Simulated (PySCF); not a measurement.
# C2N2Yb (Yb(CN)2+): the cost of one run

Program: PySCF 2.14.0. Level of theory: PBE0, Yb lcecp-1-SVP with ECP59, C def2-SVP, N def2-SVP; scalar-relativistic core potentials, no spin–orbit coupling. These are calculated values, not measurements.

1 further run of the same task is left out (for a known fault of the program).

## (1) The starting structure

5 atoms, charge 1, spin multiplicity 1.

Bond lengths: Yb1–C2 2.392 Å, Yb1–C4 2.392 Å, C2–N3 1.170 Å, C4–N5 1.170 Å. Angles: C2–Yb1–C4 131.8°, Yb1–C2–N3 180.0°, Yb1–C4–N5 180.0°.

As a file:

```xyz
5
charge 1, multiplicity 1
Yb    0.0000    0.0000    0.0000
C     2.1830    0.0000    0.9769
N     3.2509    0.0000    1.4549
C    -2.1830    0.0000    0.9769
N    -3.2509    0.0000    1.4549
```

Formal oxidation states: Yb +3. Each metal's 13 4f electrons lie in its core potential, so multiplicities, spins and levels count the valence alone.

## (2) SCF at the start, singlet

run.py (the lines that set the calculation)

```python
mol = gto.M(atom='''
Yb     0.00000     0.00000     0.00000
C      2.18300     0.00000     0.97690
N      3.25090     0.00000     1.45490
C     -2.18300     0.00000     0.97690
N     -3.25090     0.00000     1.45490''',
    basis={'Yb': 'lcecp-1-SVP', 'C': 'def2-SVP', 'N': 'def2-SVP'},
    ecp={'Yb': 'lcecp-1-SVP'},
    charge=1, spin=0)
mf = dft.RKS(mol, xc='PBE0')
mf.grids.atom_grid = (50, 194)  # f atoms: unpruned, at least (60, 302)
mf = mf.density_fit()  # fitting sets: Yb AutoAux, C def2-universal-JKFIT, N def2-universal-JKFIT
mf.conv_tol = 1e-08; mf.max_cycle = 55
mf.kernel(dm0)  # dm0: free metal ions and neutral atoms
```

Run with:

```bash
OMP_NUM_THREADS=2 python run.py
```

Q: Estimate wall time and peak memory on 2 threads of Arm Neoverse V2, shared host.

About 2.8 s, with a peak of 0.44 GiB.
